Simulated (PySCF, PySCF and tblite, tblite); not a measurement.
# C₆H₁₃B: a path driven as a shift of bonds, and NMR exchange

How fast is a shift of bonds in C₆H₁₃B (`C/C=C/CB(C)C`), and when do the exchanging lines merge?

Computed with tblite 0.8.0 (tight binding) and PySCF 2.14.0 (DFT, with response routines of our own); each step states its level. Atoms count from 0 throughout.

## (1) The molecule as given

20 atoms, charge 0, multiplicity 1; geometry from: force field or distance geometry start.

Bonds of the start (Å): B4–C5 1.61, B4–C6 1.58, C0–C1 1.51, C0–H7 1.11, C0–H8 1.09, C0–H9 1.11, C1–C2 1.34, C1–H10 1.09, C2–C3 1.48, C2–H11 1.09, C3–B4 1.59, C3–H12 1.14, C3–H13 1.10, C5–H14 1.12, C5–H15 1.12, C5–H16 1.10, C6–H17 1.11, C6–H18 1.12, C6–H19 1.13.

## (2) GFN2-xTB relaxation, start minimum

Job settings and geometry (Å):

```
{"job": {"xc": "GFN2-xTB", "basis": "xTB", "kind": "relax"}, "charge": 0, "multiplicity": 1}
C      3.020100     1.011000    -0.332700
C      1.583100     0.577200    -0.210000
C      1.323900    -0.535900     0.494200
C     -0.039200    -1.068100     0.688300
B     -1.163800    -0.179000    -0.005400
C     -1.993300    -0.760000    -1.256300
C     -2.023300     0.721500     0.972300
H      3.454400     0.468800    -1.196500
H      3.037300     2.091400    -0.460900
H      3.556900     0.666500     0.575900
H      0.768000     1.145000    -0.666300
H      2.166600    -1.064200     0.931600
H     -0.215500    -1.057700     1.814900
H     -0.075000    -2.114500     0.354600
H     -2.211500     0.058600    -1.987400
H     -2.987300    -1.056200    -0.823600
H     -1.453200    -1.599200    -1.724000
H     -1.638400     0.658200     2.016200
H     -2.065900     1.787900     0.632200
H     -3.049100     0.259400     0.974900
```

Run with:

```sh
$ OMP_NUM_THREADS=1 python ens_run.py task.json out
```

This one command runs the whole study; its stages follow in the order run.

Output:

```text
step      E/eV     max force
  0    -561.56291    1.789
  1    -561.75109    1.411
  2    -561.89755    1.005
  3    -561.94715    0.552
  4    -561.98150    0.414
  5    -562.01273    0.635
  6    -562.05899    0.630
  7    -562.09221    0.463
  8    -562.11400    0.299
  9    -562.12699    0.267
 10    -562.13975    0.298
 11    -562.15343    0.393
 12    -562.16401    0.344
 13    -562.17110    0.184
 14    -562.17689    0.196
 15    -562.18241    0.180
 16    -562.18679    0.187
 17    -562.18929    0.114
 18    -562.19068    0.076
 19    -562.19189    0.104
 20    -562.19338    0.131
 21    -562.19513    0.124
 22    -562.19718    0.116
 23    -562.19982    0.131
 24    -562.20328    0.167
 25    -562.20704    0.173
 26    -562.21021    0.151
 27    -562.21286    0.121
 28    -562.21583    0.142
 29    -562.21970    0.201
 30    -562.22384    0.185
 31    -562.22692    0.108
 32    -562.22874    0.116
 33    -562.23019    0.121
 34    -562.23191    0.130
 35    -562.23382    0.118
 36    -562.23592    0.115
 37    -562.23853    0.140
 38    -562.24201    0.156
 39    -562.24624    0.190
 40    -562.25038    0.145
 41    -562.25342    0.120
 42    -562.25503    0.106
 43    -562.25604    0.098
 44    -562.25696    0.075
 45    -562.25771    0.051
 46    -562.25820    0.047
 47    -562.25839    0.042
 48    -562.25870    0.039
 49    -562.25895    0.040
 50    -562.25921    0.038
 51    -562.25944    0.040
 52    -562.25973    0.051
 53    -562.26009    0.054
 54    -562.26047    0.050
 55    -562.26078    0.042
 56    -562.26103    0.034
 57    -562.26131    0.033
 58    -562.26164    0.037
 59    -562.26192    0.034
 60    -562.26209    0.029
 61    -562.26221    0.022
 62    -562.26231    0.022
 63    -562.26240    0.018
 64    -562.26247    0.017
 65    -562.26252    0.019
 66    -562.26261    0.024
 67    -562.26276    0.038
 68    -562.26300    0.051
 69    -562.26331    0.052
 70    -562.26364    0.063
 71    -562.26404    0.061
 72    -562.26457    0.066
 73    -562.26518    0.070
 74    -562.26585    0.062
 75    -562.26643    0.062
 76    -562.26717    0.059
 77    -562.26785    0.071
 78    -562.26862    0.063
 79    -562.26899    0.040
 80    -562.26932    0.040
 81    -562.26953    0.041
 82    -562.26987    0.048
 83    -562.27015    0.050
 84    -562.27045    0.035
 85    -562.27077    0.041
 86    -562.27113    0.044
 87    -562.27152    0.040
 88    -562.27189    0.065
 89    -562.27017    0.190
 90    -562.27240    0.040
 91    -562.27265    0.037
 92    -562.27323    0.081
 93    -562.27354    0.041
 94    -562.27380    0.032
 95    -562.27423    0.025
 96    -562.27435    0.023
 97    -562.27446    0.021
 98    -562.27458    0.018
 99    -562.27468    0.019
100    -562.27476    0.024
101    -562.27485    0.022
102    -562.27495    0.020
103    -562.27505    0.021
104    -562.27515    0.021
105    -562.27525    0.030
106    -562.27539    0.034
107    -562.27559    0.033
108    -562.27586    0.044
109    -562.27617    0.048
110    -562.27653    0.040
111    -562.27684    0.044
112    -562.27706    0.059
113    -562.27733    0.033
114    -562.27752    0.031
115    -562.27761    0.028
116    -562.27772    0.022
117    -562.27779    0.016
118    -562.27784    0.013
119    -562.27787    0.010
120    -562.27790    0.009
121    -562.27792    0.008
122    -562.27793    0.007
123    -562.27794    0.008
124    -562.27795    0.009
125    -562.27796    0.007
126    -562.27797    0.007
127    -562.27798    0.008
128    -562.27799    0.008
129    -562.27800    0.007
130    -562.27801    0.007
131    -562.27803    0.010
132    -562.27805    0.011
133    -562.27807    0.011
134    -562.27810    0.014
135    -562.27812    0.013
136    -562.27813    0.009
137    -562.27814    0.006
138    -562.27815    0.007
139    -562.27816    0.008
140    -562.27817    0.007
141    -562.27818    0.006
142    -562.27819    0.007
143    -562.27820    0.008
144    -562.27821    0.007
145    -562.27821    0.007
146    -562.27822    0.006
147    -562.27823    0.006
148    -562.27824    0.008
149    -562.27825    0.008
150    -562.27827    0.007
151    -562.27828    0.007
152    -562.27829    0.008
153    -562.27830    0.009
154    -562.27831    0.008
155    -562.27833    0.009
156    -562.27835    0.010
157    -562.27837    0.012
158    -562.27840    0.016
159    -562.27844    0.017
160    -562.27849    0.016
161    -562.27856    0.016
162    -562.27860    0.015
163    -562.27865    0.013
164    -562.27869    0.013
165    -562.27874    0.014
166    -562.27877    0.014
167    -562.27880    0.013
168    -562.27883    0.012
169    -562.27887    0.012
170    -562.27891    0.014
171    -562.27895    0.016
172    -562.27900    0.015
173    -562.27905    0.014
174    -562.27911    0.016
175    -562.27914    0.016
176    -562.27917    0.012
177    -562.27919    0.010
178    -562.27922    0.012
179    -562.27924    0.009
180    -562.27925    0.009
181    -562.27926    0.009
182    -562.27928    0.009
183    -562.27930    0.012
184    -562.27932    0.009
185    -562.27933    0.008
186    -562.27935    0.008
187    -562.27936    0.011
188    -562.27938    0.015
189    -562.27939    0.011
190    -562.27941    0.008
191    -562.27942    0.008
192    -562.27943    0.010
193    -562.27945    0.007
194    -562.27946    0.007
195    -562.27947    0.007
196    -562.27948    0.007
197    -562.27948    0.008
198    -562.27949    0.008
199    -562.27950    0.009
200    -562.27951    0.010
201    -562.27953    0.010
202    -562.27955    0.009
203    -562.27957    0.009
204    -562.27959    0.012
205    -562.27962    0.012
206    -562.27965    0.013
207    -562.27968    0.012
208    -562.27971    0.014
209    -562.27974    0.014
210    -562.27977    0.015
211    -562.27981    0.016
212    -562.27987    0.021
213    -562.27994    0.017
214    -562.28005    0.034
215    -562.28016    0.033
216    -562.28029    0.030
217    -562.28046    0.082
218    -562.28061    0.034
219    -562.28074    0.027
220    -562.28092    0.054
221    -562.28111    0.051
222    -562.28158    0.043
223    -562.28170    0.071
224    -562.28194    0.034
225    -562.28211    0.027
226    -562.28233    0.031
227    -562.28243    0.020
228    -562.28254    0.022
229    -562.28265    0.022
230    -562.28275    0.022
231    -562.28285    0.028
232    -562.28295    0.029
233    -562.28306    0.024
234    -562.28315    0.019
235    -562.28322    0.021
236    -562.28329    0.019
237    -562.28336    0.019
238    -562.28343    0.018
239    -562.28348    0.017
240    -562.28353    0.012
241    -562.28356    0.012
242    -562.28360    0.011
243    -562.28362    0.012
244    -562.28363    0.009
245    -562.28364    0.008
246    -562.28366    0.008
247    -562.28367    0.007
248    -562.28369    0.008
249    -562.28370    0.009
250    -562.28373    0.010
251    -562.28375    0.012
252    -562.28378    0.013
253    -562.28381    0.013
254    -562.28384    0.014
255    -562.28388    0.019
256    -562.28392    0.022
257    -562.28398    0.014
258    -562.28405    0.014
259    -562.28411    0.028
260    -562.28419    0.018
261    -562.28426    0.020
262    -562.28422    0.055
263    -562.28439    0.015
264    -562.28445    0.017
265    -562.28298    0.144
266    -562.28458    0.009
267    -562.28465    0.008
268    -562.28074    0.222
269    -562.28473    0.008
270    -562.28479    0.009
271    -562.28301    0.120
272    -562.28496    0.087
273    -562.28470    0.027
274    -562.28500    0.014
275    -562.27815    0.328
276    -562.28508    0.020
277    -562.28514    0.019
278    -562.28459    0.139
279    -562.28527    0.035
280    -562.28533    0.044
281    -562.28539    0.080
282    -562.28545    0.063
283    -562.28554    0.060
284    -562.28617    0.052
285    -562.28698    0.180
286    -562.28728    0.034
287    -562.28839    0.036
288    -562.28060    0.351
289    -562.28878    0.050
290    -562.28904    0.054
291    -562.28938    0.118
292    -562.28954    0.089
293    -562.28973    0.087
294    -562.29062    0.103
295    -562.29255    0.118
296    -562.29074    0.236
297    -562.29454    0.070
298    -562.29568    0.071
299    -562.29218    0.294
300    -562.29766    0.089
301    -562.29886    0.084
302    -562.29861    0.300
303    -562.30302    0.098
304    -562.30472    0.102
305    -562.30547    0.312
306    -562.30906    0.082
307    -562.31037    0.092
308    -562.31094    0.234
309    -562.31335    0.081
310    -562.31409    0.082
311    -562.31505    0.101
312    -562.31517    0.094
313    -562.31511    0.097
314    -562.31520    0.092
315    -562.31524    0.090
316    -562.31548    0.079
317    -562.31560    0.079
318    -562.31567    0.083
319    -562.31563    0.083
320    -562.31573    0.083
321    -562.31578    0.083
322    -562.31590    0.082
323    -562.31597    0.080
324    -562.31605    0.077
325    -562.31607    0.077
326    -562.31606    0.077
327    -562.31605    0.076
328    -562.31606    0.078
329    -562.31606    0.079
330    -562.31606    0.076
331    -562.31693    0.087
332    -562.31885    0.100
333    -562.32060    0.096
334    -562.32223    0.089
335    -562.32351    0.083
336    -562.32459    0.113
337    -562.32626    0.091
338    -562.32803    0.080
339    -562.32933    0.079
340    -562.33035    0.086
341    -562.33172    0.094
342    -562.33258    0.089
343    -562.33294    0.153
344    -562.33427    0.070
345    -562.33511    0.039
346    -562.33601    0.040
347    -562.33628    0.045
348    -562.33662    0.041
349    -562.33708    0.045
350    -562.33753    0.053
351    -562.33794    0.049
352    -562.33835    0.051
353    -562.33881    0.042
354    -562.33918    0.057
355    -562.33953    0.035
356    -562.33982    0.032
357    -562.34018    0.036
358    -562.34049    0.046
359    -562.34093    0.048
360    -562.34129    0.053
361    -562.34164    0.047
362    -562.34195    0.044
363    -562.34219    0.043
364    -562.34237    0.046
365    -562.34261    0.029
366    -562.34279    0.025
367    -562.34296    0.026
368    -562.34313    0.026
369    -562.34327    0.032
370    -562.34339    0.028
371    -562.34350    0.022
372    -562.34360    0.021
373    -562.34372    0.023
374    -562.34384    0.026
375    -562.34397    0.023
376    -562.34408    0.017
377    -562.34417    0.023
378    -562.34425    0.028
379    -562.34435    0.029
380    -562.34448    0.029
381    -562.34462    0.024
382    -562.34474    0.023
383    -562.34484    0.022
384    -562.34493    0.023
385    -562.34504    0.024
386    -562.34518    0.025
387    -562.34532    0.028
388    -562.34549    0.023
389    -562.34565    0.031
390    -562.34583    0.021
391    -562.34597    0.023
392    -562.34609    0.020
393    -562.34617    0.021
394    -562.34628    0.021
395    -562.34637    0.020
396    -562.34645    0.021
397    -562.34651    0.022
398    -562.34660    0.022
399    -562.34669    0.025
400    -562.34679    0.028
401    -562.34689    0.028
402    -562.34699    0.023
403    -562.34709    0.025
404    -562.34721    0.027
405    -562.34731    0.025
406    -562.34743    0.029
407    -562.34755    0.025
408    -562.34767    0.027
409    -562.34777    0.021
410    -562.34788    0.028
411    -562.34798    0.026
412    -562.34808    0.020
413    -562.34819    0.028
414    -562.34832    0.029
415    -562.34847    0.032
416    -562.34859    0.021
417    -562.34868    0.021
418    -562.34873    0.019
419    -562.34882    0.020
420    -562.34888    0.016
421    -562.34894    0.020
422    -562.34900    0.017
423    -562.34907    0.017
424    -562.34918    0.022
425    -562.34927    0.019
426    -562.34937    0.024
427    -562.34951    0.024
428    -562.34967    0.031
429    -562.34994    0.038
430    -562.35021    0.037
431    -562.35056    0.040
432    -562.35077    0.051
433    -562.35115    0.053
434    -562.35153    0.041
435    -562.35209    0.060
436    -562.35236    0.040
437    -562.35283    0.089
438    -562.35311    0.086
439    -562.35366    0.051
440    -562.35410    0.068
441    -562.35451    0.059
442    -562.35511    0.057
443    -562.35547    0.038
444    -562.35571    0.052
445    -562.35585    0.042
446    -562.35606    0.049
447    -562.35622    0.031
448    -562.35635    0.027
449    -562.35643    0.027
450    -562.35651    0.021
451    -562.35660    0.019
452    -562.35669    0.020
453    -562.35677    0.024
454    -562.35685    0.030
455    -562.35693    0.037
456    -562.35703    0.031
457    -562.35712    0.025
458    -562.35719    0.015
459    -562.35723    0.018
460    -562.35733    0.021
461    -562.35742    0.021
462    -562.35750    0.014
463    -562.35754    0.023
464    -562.35759    0.025
465    -562.35765    0.016
466    -562.35775    0.020
467    -562.35780    0.021
468    -562.35788    0.026
469    -562.35796    0.024
470    -562.35804    0.020
471    -562.35811    0.018
472    -562.35813    0.028
473    -562.35818    0.023
474    -562.35822    0.012
475    -562.35825    0.011
476    -562.35827    0.009
477    -562.35828    0.010
478    -562.35831    0.011
479    -562.35833    0.011
480    -562.35836    0.012
481    -562.35838    0.012
482    -562.35840    0.011
483    -562.35841    0.011
484    -562.35842    0.008
485    -562.35843    0.007
486    -562.35844    0.008
487    -562.35846    0.013
488    -562.35847    0.014
489    -562.35849    0.012
490    -562.35850    0.009
491    -562.35851    0.007
492    -562.35852    0.008
493    -562.35852    0.005
494    -562.35853    0.004
495    -562.35853    0.004
496    -562.35853    0.004
497    -562.35854    0.004
498    -562.35854    0.004
499    -562.35855    0.004
500    -562.35855    0.004
501    -562.35855    0.004
502    -562.35855    0.003
503    -562.35855    0.003
504    -562.35856    0.003
505    -562.35856    0.004
506    -562.35856    0.006
507    -562.35857    0.007
508    -562.35858    0.007
509    -562.35859    0.008
510    -562.35860    0.008
511    -562.35862    0.009
512    -562.35865    0.010
513    -562.35869    0.017
514    -562.35873    0.021
515    -562.35879    0.018
516    -562.35884    0.016
517    -562.35890    0.013
518    -562.35894    0.018
519    -562.35898    0.016
520    -562.35902    0.014
521    -562.35902    0.030
522    -562.35908    0.017
523    -562.35910    0.013
524    -562.35914    0.011
525    -562.35920    0.025
526    -562.35923    0.017
527    -562.35932    0.015
528    -562.35936    0.012
529    -562.35938    0.016
530    -562.35940    0.012
531    -562.35943    0.011
532    -562.35946    0.014
533    -562.35947    0.009
534    -562.35948    0.007
535    -562.35949    0.005
536    -562.35950    0.008
537    -562.35950    0.006
538    -562.35952    0.005
539    -562.35952    0.006
540    -562.35953    0.007
541    -562.35954    0.005
542    -562.35955    0.004
543    -562.35955    0.004
544    -562.35956    0.005
545    -562.35956    0.003
546    -562.35956    0.004
547    -562.35957    0.005
548    -562.35957    0.004
549    -562.35957    0.004
550    -562.35957    0.003
551    -562.35958    0.003
```

Wall time 2.5 s (1 thread of Arm Neoverse V2, shared host).

The energy fell by 0.797 eV, and the atoms moved 1.41 Å (root mean square).

## (3) Relaxed scan, to the middle

Job settings and geometry (Å):

```
{"job": {"xc": "GFN2-xTB", "basis": "xTB", "coordinate": [["d", [4, 3], 1], ["d", [4, 1], -1]], "kind": "drive"}, "charge": 0, "multiplicity": 1}
C      3.176879     1.072752     0.348823
C      2.069155     0.262623    -0.241858
C      1.090552    -0.296740     0.450153
C     -0.034357    -1.084658    -0.139300
B     -1.465889    -0.399761    -0.084770
C     -2.710702    -1.170849    -0.671354
C     -1.644833     1.032756     0.544464
H      4.143090     0.627897     0.109515
H      3.169658     2.082654    -0.062281
H      3.078912     1.135531     1.430054
H      2.103005     0.148262    -1.318744
H      1.061109    -0.175469     1.526160
H     -0.095414    -2.050293     0.374465
H      0.198324    -1.321069    -1.182192
H     -3.525329    -1.211357     0.050555
H     -2.499523    -2.187899    -0.993275
H     -3.108489    -0.632563    -1.531581
H     -0.879642     1.723511     0.194056
H     -2.618872     1.481351     0.364042
H     -1.512784     0.974000     1.625183
```

Output:

```text
point  coordinate     E/eV
  0     -1.865     -562.34655
  1     -1.715     -562.31580
  2     -1.567     -562.26948
  3     -1.407     -562.23622
  4     -1.248     -562.25474
  5     -1.103     -562.21904
  6     -0.960     -562.14728
  7     -0.821     -562.03651
  8     -0.678     -561.88618
  9     -0.535     -561.70171
 10     -0.392     -561.48549
 11     -0.166     -561.76652
 12     -0.013     -561.73455
```

Wall time 2.7 s (1 thread of Arm Neoverse V2, shared host).

The highest point is number 10, 19.9 kcal/mol above the first.

## (4) Relaxed scan, from the middle, back

Job settings and geometry (Å):

```
{"job": {"xc": "GFN2-xTB", "basis": "xTB", "coordinate": [["d", [4, 3], 1], ["d", [4, 1], -1]], "kind": "drive"}, "charge": 0, "multiplicity": 1}
C      2.048477     1.035678    -0.374821
C      1.126972    -0.161510    -0.368656
C      0.859452    -0.825589     0.840518
C     -0.263783    -1.683837     0.890002
B     -0.595400    -0.141490     0.088714
C     -1.425027    -0.462192    -1.266573
C     -1.155142     1.097813     0.952791
H      2.618622     1.086476    -1.299005
H      1.473211     1.956606    -0.284601
H      2.749811     1.001448     0.458442
H      1.150258    -0.741077    -1.281233
H      1.188463    -0.356576     1.760365
H     -0.620397    -1.966130     1.868920
H     -0.388745    -2.459906     0.152274
H     -2.476685    -0.617461    -1.034787
H     -1.081067    -1.341514    -1.804624
H     -1.375239     0.378426    -1.955088
H     -0.999337     2.042989     0.434207
H     -2.228670     1.010393     1.108855
H     -0.699969     1.195472     1.935816
```

Output:

```text
point  coordinate     E/eV
  0     -0.182     -561.78290
  1     -0.341     -561.87720
  2     -0.497     -561.93911
  3     -0.654     -562.00796
  4     -0.809     -562.08107
  5     -0.962     -562.15207
  6     -1.111     -562.20914
  7     -1.263     -562.25296
```

Wall time 1.4 s (1 thread of Arm Neoverse V2, shared host).

## (5) Relaxed scan, from the middle, on

job is that of step 4.

Output:

```text
point  coordinate     E/eV
  0      0.136     -561.70105
  1      0.306     -561.74697
  2      0.472     -561.77993
  3      0.637     -561.82830
  4      0.799     -561.89880
  5      0.955     -561.96989
  6      1.109     -562.02890
  7      1.261     -562.07194
```

Wall time 1.3 s (1 thread of Arm Neoverse V2, shared host).

## (6) Nudged elastic band, leg 1

Job settings and geometry (Å):

```
{"job": {"xc": "GFN2-xTB", "basis": "xTB", "kind": "neb"}, "charge": 0, "multiplicity": 1}
C      3.052350     0.651696    -0.642073
C      1.883718    -0.264867    -0.481792
C      1.022996    -0.218816     0.522020
C     -0.166187    -1.124446     0.673847
B     -1.436928    -0.233072     0.329319
C     -2.002056    -0.247542    -1.141308
C     -2.071371     0.710794     1.420052
H      3.982427     0.083253    -0.665836
H      2.977094     1.198284    -1.582605
H      3.100483     1.367609     0.175065
H      1.770363    -1.011519    -1.257958
H      1.137284     0.531986     1.293498
H     -0.184657    -1.498898     1.699295
H     -0.049703    -1.975894     0.002391
H     -2.595961    -1.150039    -1.291121
H     -1.206146    -0.287388    -1.882578
H     -2.644971     0.596889    -1.378563
H     -1.748195     1.735279     1.230067
H     -3.158580     0.729791     1.368049
H     -1.787164     0.471685     2.442171
```

Output:

```text
image   E - E0 / eV
  0       0.0000
  1       0.0250
  2       0.1111
  3       0.2270
  4       0.5812
  5       0.2288
  6       0.1853
```

It took 4.6 s on 1 thread of Arm Neoverse V2, shared host; peak memory 0.2 GiB.

The run did not converge, so its numbers are no properties of the molecule.

(Continued in part 2 of 3.)
